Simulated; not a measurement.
**SF (Monosulfur monofluoride): UBHLYP/STO-3G**

Aim: the electronic atomisation energy of SF (Monosulfur monofluoride) at UBHLYP/STO-3G, from 3 runs. 

The results are computed with an electronic-structure code.

38 further runs of the same task are left out: 8 that didn't finish, 30 set aside as unsound or not needed.

### Step 1. The system as given

The species is SF (2 atoms), meant as a doublet with charge 0. As SMILES, `F[S]`. The shape is that of a GFN2-xTB optimisation.

Bond lengths: F1–S2 1.627 Å.

### Step 2. The energy at UBHLYP/STO-3G

Input file molecule.yaml:

```yaml
crystal:
  periodic: [false, false, false]
  atoms:
    - {symbol: F, position_ang: [0.000000, 0.000000, 0.000000]}
    - {symbol: S, position_ang: [0.000000, 0.000000, 1.626530]}
basis:
  gaussian:
    orbitals: STO-3G
magnetization:
  spin_polarized: true
  initial_magnetization: 1
hamiltonian:
  xc: {name: BHLYP}
accuracy: high
```

Launch:

```
$ dft run molecule.yaml --threads 1 --pin off --max-ram 2610MiB --events-out events.jsonl --progress --plain --runs-dir runs
```

The program printed:

```text
Warning: RAYON_NUM_THREADS=1 ignored (pool sized by the plan → 1); use --threads N
Functional definition: BHLYP
  name "BHLYP"
  parameter a = 0.5
  exchange = (1 - a)*b88_x + a*exact_x
  correlation = lyp_c
224 factors; integrals over basis functions are off by at most 3.0e-8 eV
mean field evaluation 1: about -13389.8227 eV, gradient 4.4e0 eV
mean field evaluation 2: about -13389.9646 eV, gradient 2.4e0 eV
mean field evaluation 4: about -13390.0276 eV, gradient 3.3e-1 eV
mean field evaluation 8: about -13390.0600 eV, gradient 1.0e-2 eV
mean field evaluation 16: about -13390.0600 eV, gradient 5.2e-8 eV
mean field -13390.05998277 eV, -492.0756282581 hartree, gradient 5.2e-8 eV, S^2 0.750745; 0 other end points of the search recorded, 0 dependent functions left out
reference -13390.05999389 eV, -492.0756286667 hartree; 13, 12 occupied and 1, 2 virtual orbitals, 224 factors
Total energy: -13390.05999389 eV, -492.0756286667 hartree
```

It took 0.76 s on 1 thread of Arm Neoverse V1, shared host; peak memory 0.098 GiB.

### Step 3. The F atom, same level

Input file molecule.yaml:

```yaml
crystal:
  periodic: [false, false, false]
  atoms:
    - {symbol: F, position_ang: [0.000000, 0.000000, 0.000000]}
basis:
  gaussian: {orbitals: STO-3G}
magnetization: {spin_polarized: true, initial_magnetization: 1}
hamiltonian: {xc: {name: BHLYP}}
accuracy: high
```

Launch:

```
$ dft run molecule.yaml --threads 1 --pin off --max-ram 2610MiB --events-out events.jsonl --progress --plain --runs-dir runs
```

The program printed, shortened:

```text
Warning: RAYON_NUM_THREADS=1 ignored (pool sized by the plan → 1); use --threads N
[... 5 set-up lines as earlier in the session ...]
15 factors; integrals over basis functions are off by at most 1.2e-9 eV
mean field evaluation 1: about -2674.1239 eV, gradient 1.7e-12 eV
mean field evaluation 2: about -2674.1249 eV, gradient 9.3e-12 eV
mean field -2674.12489434 eV, -98.2722772800 hartree, gradient 0.0e0 eV, S^2 0.750000; 0 other end points of the search recorded, 0 dependent functions left out
reference -2674.12489910 eV, -98.2722774549 hartree; 5, 4 occupied and 0, 1 virtual orbitals, 15 factors
Total energy: -2674.12489910 eV, -98.2722774549 hartree
```

Wall time 0.16 s (1 thread of Arm Neoverse V1, shared host).

### Step 4. The S atom

Input file input.yaml:

```yaml
crystal:
  periodic: [false, false, false]
  atoms:
    - {symbol: S, position_ang: [0.000000, 0.000000, 0.000000]}
basis:
  gaussian: {orbitals: STO-3G}
magnetization: {spin_polarized: true, initial_magnetization: 2}
hamiltonian: {xc: {name: BHLYP}}
accuracy: high
```

Run the same way, it converges to -393.69688 Eh (log not shown).

### Step 5. Outcome

At UBHLYP/STO-3G:

| quantity | value |
| --- | --- |
| molecule: total energy | -492.07563 Eh |
| molecule: ⟨S²⟩ | 0.751 |
| F atom: total energy | -98.27228 Eh |
| F atom: ⟨S²⟩ | 0.750 |
| S atom: total energy | -393.69688 Eh |
| S atom: ⟨S²⟩ | 2.000 |
| electronic atomisation energy | 2.897 eV |

**Reading.** Taking the molecule apart into free atoms costs 2.90 eV (280 kJ/mol), before zero-point energy and without spin-orbit coupling. In a minimal basis such a difference can be off by several eV, whatever the method.
